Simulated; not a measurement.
**GaP: a single-point run**

Aim: a sound single-point run of GaP. The structure is shown as the input types it. The cell is built on a prototype (rocksalt) and needn't be the phase found in nature.

Computed with an electronic-structure code (density functional or hybrid calculation with the settings of its input, plane waves (as first typed), unless a step's input says otherwise).

1 further run of the same task is left out (it didn't finish).

## 1. Starting point

Symmetry: Fm-3m, No. 225, cubic system. Conventional cell: a = 5.117 Å, b = 5.117 Å, c = 5.117 Å, α = 90.00°, β = 90.00°, γ = 90.00°. Ga (site symmetry m-3m) is surrounded by 6 P at 2.56 Å. P (site symmetry m-3m) is surrounded by 6 Ga at 2.56 Å.

The input asks for a charge of +2 e on the cell.

Structure file:

```cif
data_structure
_symmetry_space_group_name_H-M 'Fm-3m'
_symmetry_Int_Tables_number 225
_cell_length_a 5.1171
_cell_length_b 5.1171
_cell_length_c 5.1171
_cell_angle_alpha 90.000
_cell_angle_beta 90.000
_cell_angle_gamma 90.000
_cell_volume 133.99
loop_
_atom_site_label
_atom_site_type_symbol
_atom_site_symmetry_multiplicity
_atom_site_Wyckoff_symbol
_atom_site_fract_x
_atom_site_fract_y
_atom_site_fract_z
_atom_site_occupancy
Ga1 Ga 4 a 0.00000 0.00000 0.00000 1
P1 P 4 b 0.50000 0.00000 0.00000 1
```

## 2. Running it

input.yaml reads:

```yaml
crystal:
  lattice:
    - [0.0, 2.5585353464, 2.5585353464]
    - [2.5585353464, 0.0, 2.5585353464]
    - [2.5585353464, 2.5585353464, 0.0]
  atoms:
    - { symbol: Ga, position: [0.0, 0.0, 0.0] }
    - { symbol: P, position: [0.5, 0.5, 0.5] }
kpoints:
  mp_grid: { grid: [6, 6, 6] }
hamiltonian:
  xc: pbesol
scf:
  occupations: { method: fermi_dirac, width: 0.02 }
  n_extra_bands: 4
  max_iter: 76
output:
  forces: true
  stress: true
  eigenvalues: true
total_charge: 2
```

Command:

```bash
$ dft run input.yaml --threads 4 --pin off --max-ram 3686MiB --backend cpu --events-out ev --progress --plain --runs-dir out
```

What happens when this is run?

The run converged and reported no error. It gives a pressure of 24 GPa, which is large; a structure far from rest gives such values too, whatever the setting.

Look at the input: total_charge is 2. The typed charge changes the electron count, so this is no longer the system that was meant.

Run again and compare: delete total_charge (the default then holds).

Run times: of two timed runs behind this (inputs of 2 atoms), the shorter took 0.67 s of wall time and the longer 0.92 s, on 4 threads of Arm Neoverse N1. Of these: PBEsol single point, 0.67 s. The hosts were shared with other jobs. The program was a development build.
